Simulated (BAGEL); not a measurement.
# SiH2Se2 (SMILES [SiH2]1[Se][Se]1): HF/6-31G(d) (density fitting with qzvpp-jkfit, spherical functions)

What is the vertical singlet–triplet gap of SiH2Se2 at HF/6-31G* (density fitting with qzvpp-jkfit, spherical functions)? 

The results are computed with BAGEL 1.2.2.

4 further runs of the same task are left out: 4 set aside as unsound or not needed.

### 1 The structure to begin with

SiH2Se2: 5 atoms, total charge 0, spin state singlet. SMILES: `[SiH2]1[Se][Se]1`. The coordinates come from a PBE0-D4/def2-TZVP relaxation.

Bond lengths: Si1–Se2 2.240 Å, Si1–Se3 2.240 Å, Se2–Se3 2.424 Å, Si1–H4 1.478 Å, Si1–H5 1.478 Å. Angles: Si1–Se2–Se3 57.2°, Se2–Si1–Se3 65.5°, Si1–Se3–Se2 57.3°, Se2–Si1–H4 117.6°, Se2–Si1–H5 117.6°, Se3–Si1–H4 117.6°, Se3–Si1–H5 117.7°, H4–Si1–H5 113.0°.

### 2 The energy at HF/6-31G(d) (density fitting with qzvpp-jkfit, spherical functions)

job.json reads:

```json
{ "bagel" : [

{
  "title" : "molecule",
  "basis" : "6-31gs.json",
  "df_basis" : "qzvpp-jkfit",
  "angstrom" : true,
  "geometry" : [
    { "atom" : "Si", "xyz" : [   -0.285700,    0.210100,   -0.219600 ] },
    { "atom" : "Se", "xyz" : [    0.766600,   -0.161600,    1.722700 ] },
    { "atom" : "Se", "xyz" : [    1.269100,   -1.400500,   -0.298800 ] },
    { "atom" : "H", "xyz" : [   -1.702600,   -0.198700,   -0.321300 ] },
    { "atom" : "H", "xyz" : [    0.002500,    1.477000,   -0.924400 ] }
  ]
},
{ "title" : "hf" },
{ "title" : "print", "file" : "orbitals.molden", "orbitals" : true }

]}
```

The basis set 6-31G* is read from a file made from the Basis Set Exchange's data (not shown).

Launch:

```sh
$ BAGEL_NUM_THREADS=1 BAGEL job.json > job.out
```

The program printed:

```text
* using 1 threads per process

  ===============================================================
  ===============================================================

  *** Geometry ***

  { "atom" : "Si", "xyz" : [     -0.539895,      0.397031,     -0.414984 ] },
  { "atom" : "Se", "xyz" : [      1.448664,     -0.305380,      3.255431 ] },
  { "atom" : "Se", "xyz" : [      2.398251,     -2.646561,     -0.564650 ] },
  { "atom" : "H", "xyz" : [     -3.217448,     -0.375489,     -0.607169 ] },
  { "atom" : "H", "xyz" : [      0.004724,      2.791125,     -1.746863 ] },

  Number of auxiliary basis functions:      696

  Since a DF basis is specified, we compute 2- and 3-index integrals:
    o Being stored without compression. Storage requirement is 0.041 GB

  Number of basis functions:       86
  Number of electrons      :       84

    * METHOD: MOLECULE                             0.61

  *** RHF ***

  === Nuclear Repulsion ===
   509.9885070595

      * DIIS with orbital gradients will be used.

  === RHF iteration (6-31gs.json) ===
      0      -5089.11272236          0.00945356           0.21
      1      -5089.17476393          0.00509191           0.19
      2      -5089.19037562          0.00086042           0.19
      3      -5089.19134401          0.00018290           0.19
      4      -5089.19141937          0.00007241           0.20
      5      -5089.19143544          0.00002808           0.20
      6      -5089.19143849          0.00000873           0.20
      7      -5089.19143869          0.00000326           0.20
      8      -5089.19143871          0.00000073           0.19
      9      -5089.19143871          0.00000020           0.19
     10      -5089.19143871          0.00000005           0.19
     11      -5089.19143871          0.00000002           0.19
     12      -5089.19143871          0.00000001           0.19
    * SCF iteration converged.

    * Permanent dipole moment:
           (    0.702312,    -0.534045,     0.501954) a.u.

    * METHOD: HF                                   2.90

    * METHOD: PRINT                                0.02

  ===============================================================
```

Wall time 3.9 s (1 thread of Arm Neoverse V1, shared host); peak memory 0.19 GiB.

### 3 The triplet

input.json reads:

```json
{ "bagel" : [

{
  "title" : "molecule",
  "basis" : "6-31gs.json",
  "df_basis" : "qzvpp-jkfit",
  "angstrom" : true,
  "geometry" : [
    { "atom" : "Si", "xyz" : [      -0.285700,       0.210100,      -0.219600 ] },
    { "atom" : "Se", "xyz" : [       0.766600,      -0.161600,       1.722700 ] },
    { "atom" : "Se", "xyz" : [       1.269100,      -1.400500,      -0.298800 ] },
    { "atom" : "H", "xyz" : [      -1.702600,      -0.198700,      -0.321300 ] },
    { "atom" : "H", "xyz" : [       0.002500,       1.477000,      -0.924400 ] }
  ]
},

{ "title" : "uhf", "nopen" : 2 },

{ "title" : "print", "file" : "orbitals.molden", "orbitals" : true }

]}
```

The basis set 6-31G* is read from a file made from the Basis Set Exchange's data (not shown).

Launch:

```sh
$ BAGEL_NUM_THREADS=1 BAGEL input.json > input.out
```

The program printed:

```text
* using 1 threads per process

  ===============================================================
  ===============================================================

  *** Geometry ***

  { "atom" : "Si", "xyz" : [     -0.539895,      0.397031,     -0.414984 ] },
  { "atom" : "Se", "xyz" : [      1.448664,     -0.305380,      3.255431 ] },
  { "atom" : "Se", "xyz" : [      2.398251,     -2.646561,     -0.564650 ] },
  { "atom" : "H", "xyz" : [     -3.217448,     -0.375489,     -0.607169 ] },
  { "atom" : "H", "xyz" : [      0.004724,      2.791125,     -1.746863 ] },

  Number of auxiliary basis functions:      696

  Since a DF basis is specified, we compute 2- and 3-index integrals:
    o Being stored without compression. Storage requirement is 0.041 GB

  Number of basis functions:       86
  Number of electrons      :       84

    * METHOD: MOLECULE                             0.61

  *** Open-shell HF ***

  === Nuclear Repulsion ===
   509.9885070595

      * DIIS with orbital gradients will be used.

  === UHF iteration (6-31gs.json) ===
      0      -5089.03573227          0.01907844           0.39
      1      -5089.10521842          0.01041407           0.39
      2      -5089.11981684          0.00609931           0.39
      3      -5089.12479193          0.00053195           0.39
      4      -5089.12523267          0.00016948           0.39
      5      -5089.12531289          0.00008181           0.39
      6      -5089.12536977          0.00003716           0.39
      7      -5089.12538375          0.00001395           0.39
      8      -5089.12538517          0.00000455           0.39
      9      -5089.12538548          0.00000153           0.39
     10      -5089.12538553          0.00000055           0.38
     11      -5089.12538555          0.00000029           0.39
     12      -5089.12538556          0.00000020           0.38
     13      -5089.12538556          0.00000014           0.38
     14      -5089.12538557          0.00000008           0.39
     15      -5089.12538557          0.00000007           0.38
     16      -5089.12538557          0.00000006           0.38
     17      -5089.12538557          0.00000006           0.38
     18      -5089.12538557          0.00000006           0.38
     19      -5089.12538557          0.00000005           0.39
     20      -5089.12538557          0.00000004           0.38
     21      -5089.12538557          0.00000003           0.38
     22      -5089.12538557          0.00000002           0.38
     23      -5089.12538557          0.00000001           0.38
     24      -5089.12538557          0.00000001           0.38
    * SCF iteration converged.

    * S^2 (UHF) is 2.0409

    * Permanent dipole moment:
           (    0.618633,    -0.470591,     0.441683) a.u.

    * METHOD: UHF                                 10.00

    * METHOD: PRINT                                0.02

  ===============================================================
```

It took 11 s on 1 thread of Arm Neoverse V1, shared host; peak memory 0.19 GiB.

### 4 Outcome

At HF/6-31G* (density fitting with qzvpp-jkfit, spherical functions):

```
                                        quantity           value
                           singlet: total energy  -5089.19144 Eh
                          singlet: dipole moment          2.58 D
                            singlet: HOMO energy        -8.63 eV
                            singlet: LUMO energy         1.01 eV
                          singlet: HOMO–LUMO gap         9.64 eV
                           triplet: total energy  -5089.12539 Eh
                          triplet: dipole moment          2.27 D
                                   triplet: ⟨S²⟩           2.041
vertical energy of the triplet above the singlet        1.797 eV
```

In words: At this shape the triplet lies 1.80 eV (173 kJ/mol) above the singlet.
